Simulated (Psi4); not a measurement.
# NBrO (nitrosyl bromide): PBE/6-31G(d) (density fitting with def2-universal-jkfit, spherical functions, sweep point 3)

What is the vertical singlet–triplet gap of NBrO (nitrosyl bromide) at PBE/6-31G* (density fitting with def2-universal-jkfit, spherical functions, sweep point 3)? 

Program for the calculation: Psi4 1.11.

2 further runs of the same task are left out: 2 for a known fault of the program.

## Step 1: The system as given

NBrO has 3 atoms, charge 0, and is taken as a singlet. As SMILES, `O=NBr`. The shape is that of a GFN2-xTB optimisation.

Bond lengths: O1–N2 1.157 Å, N2–Br3 1.983 Å. Angles: O1–N2–Br3 116.9°.

## Step 2: The energy at PBE/6-31G(d) (density fitting with def2-universal-jkfit, spherical functions, sweep point 3)

Input file input.dat:

```
memory 1600 mb

molecule {
  0 1
  O      1.77770316    -1.20664682     0.84816578
  N     -0.14127593    -1.09995289    -0.19558665
  Br    -1.63642723     2.30659971    -0.65257912
  units au
  symmetry c1
}

set {
  basis                6-31G*
  puream               true
  scf_type             df
  dft_radial_points    99
  dft_spherical_points 590
  df_basis_scf         def2-universal-jkfit
}

E, wfn = energy("pbe", return_wfn=True)
```

Run with:

```bash
$ psi4 input.dat output.dat -n 1
```

output.dat:

```text
[...]
  Running in c1 symmetry.
[...]
  Nuclear repulsion =  145.618835837155189
[...]
  Multiplicity = 1
[...]
  Nalpha       = 25
  Nbeta        = 25
[...]
    Number of basis functions: 60
[...]
   @DF-RKS iter   1: -2702.87093377099472   -1.27407e+00   2.61891e-02 ADIIS/DIIS
[...]
   @DF-RKS iter  11: -2703.23677322692129   -3.79900e-08   3.21636e-07 DIIS
[...]
    Orbital Energies [Eh]
    ---------------------
    Doubly Occupied:
       1A   -480.966307     2A    -61.822101     3A    -55.739151
       4A    -55.736731     5A    -55.735467     6A    -18.913046
       7A    -14.193041     8A     -8.428594     9A     -6.304642
      10A     -6.295981    11A     -6.292045    12A     -2.487036
      13A     -2.485357    14A     -2.482528    15A     -2.476036
      16A     -2.475782    17A     -1.175300    18A     -0.745484
      19A     -0.615594    20A     -0.490824    21A     -0.488690
      22A     -0.459388    23A     -0.278219    24A     -0.264821
      25A     -0.244981
[...]
  @DF-RKS Final Energy: -2703.23677322692129
   => Energetics <=
    Nuclear Repulsion Energy =            145.6188358371551885
    One-Electron Energy =               -4048.1725640035842844
    Two-Electron Energy =                1305.4626864765054961
    DFT Exchange-Correlation Energy =    -106.1457315369975873
    Empirical Dispersion Energy =           0.0000000000000000
    VV10 Nonlocal Energy =                  0.0000000000000000
    Total Energy =                      -2703.2367732269212866
[...]
 Multipole Moments:
 ------------------------------------------------------------------------------------
     Multipole            Electronic (a.u.)      Nuclear  (a.u.)        Total (a.u.)
 ------------------------------------------------------------------------------------
 L = 1.  Multiply by 2.5417464519 to convert [e a0] to [Debye]
 Dipole X            :         -3.0796817            3.3163289            0.2366472
 Dipole Y            :          4.0018648           -4.2751140           -0.2732492
 Dipole Z            :         -0.0000000           -0.0000000           -0.0000000
 Magnitude           :                                                    0.3614789
[...]
```

Run time: 3.3 s. Hardware: 1 thread of AMD EPYC 9R45 (Zen 5), shared host; peak memory 0.45 GiB.

## Step 3: The triplet

Input file calc.dat:

```
memory 1.6 GB

molecule system {
  0 3
  O      1.77770316    -1.20664682     0.84816578
  N     -0.14127593    -1.09995289    -0.19558665
  Br    -1.63642723     2.30659971    -0.65257912
  units bohr
  symmetry c1
}

set {
  reference            uks
  puream               true
  scf_type             df
  dft_radial_points    99
  dft_spherical_points 590
  df_basis_scf         def2-universal-jkfit
  maxiter              150
}

energy_value = energy("pbe/6-31G*")
```

Run with:

```bash
$ psi4 -i calc.dat -o calc.out -n 1
```

calc.out:

```text
[...]
  Running in c1 symmetry.
[...]
  Nuclear repulsion =  145.618835837155189
[...]
  Multiplicity = 3
[...]
  Nalpha       = 26
  Nbeta        = 24
[...]
    Number of basis functions: 60
[...]
   @DF-UKS iter   1: -2702.85255087137375   -1.25568e+00   2.54015e-02 DIIS/ADIIS
[...]
   @DF-UKS iter  10: -2703.16623474005655   -4.78030e-09   3.99757e-07 DIIS
[...]
   @S^2 Observed:                2.003343587E+00
[...]
    Orbital Energies [Eh]
    ---------------------
    Alpha Occupied:
       1A   -480.999440     2A    -61.853694     3A    -55.773600
       4A    -55.766921     5A    -55.766821     6A    -18.890429
       7A    -14.142580     8A     -8.460003     9A     -6.342792
      10A     -6.322154    11A     -6.322030    12A     -2.523299
      13A     -2.518022    14A     -2.517973    15A     -2.502537
      16A     -2.502535    17A     -1.154040    18A     -0.766943
      19A     -0.618156    20A     -0.495330    21A     -0.471385
      22A     -0.459503    23A     -0.292044    24A     -0.285602
      25A     -0.274596    26A     -0.161726
    Alpha Virtual:
[...]
  @DF-UKS Final Energy: -2703.16623474005655
   => Energetics <=
    Nuclear Repulsion Energy =            145.6188358371551885
    One-Electron Energy =               -4047.5626322877005805
    Two-Electron Energy =                1304.9624324141634588
    DFT Exchange-Correlation Energy =    -106.1848707036748749
    Empirical Dispersion Energy =           0.0000000000000000
    VV10 Nonlocal Energy =                  0.0000000000000000
    Total Energy =                      -2703.1662347400565523
[...]
 Multipole Moments:
 ------------------------------------------------------------------------------------
     Multipole            Electronic (a.u.)      Nuclear  (a.u.)        Total (a.u.)
 ------------------------------------------------------------------------------------
 L = 1.  Multiply by 2.5417464519 to convert [e a0] to [Debye]
 Dipole X            :         -3.3801984            3.3163289           -0.0638695
 Dipole Y            :          4.3915000           -4.2751140            0.1163860
 Dipole Z            :         -0.0000000           -0.0000000           -0.0000000
 Magnitude           :                                                    0.1327592
[...]
```

Wall time 4.2 s (1 thread of AMD EPYC 9R45 (Zen 5), shared host); peak memory 0.45 GiB.

## Step 4: Results

Level: PBE/6-31G* (density fitting with def2-universal-jkfit, spherical functions, sweep point 3).

| quantity | value |
| --- | --- |
| singlet: total energy | -2703.23677 Eh |
| singlet: dipole moment | 0.92 D |
| singlet: HOMO energy | -6.67 eV |
| singlet: LUMO energy | -4.50 eV |
| singlet: HOMO–LUMO gap | 2.16 eV |
| triplet: total energy | -2703.16623 Eh |
| triplet: dipole moment | 0.34 D |
| triplet: HOMO energy (highest over α and β) | -4.40 eV |
| triplet: ⟨S²⟩ | 2.003 |
| vertical energy of the triplet above the singlet | 1.919 eV |

At this shape the triplet lies 1.92 eV (44 kcal/mol) above the singlet.
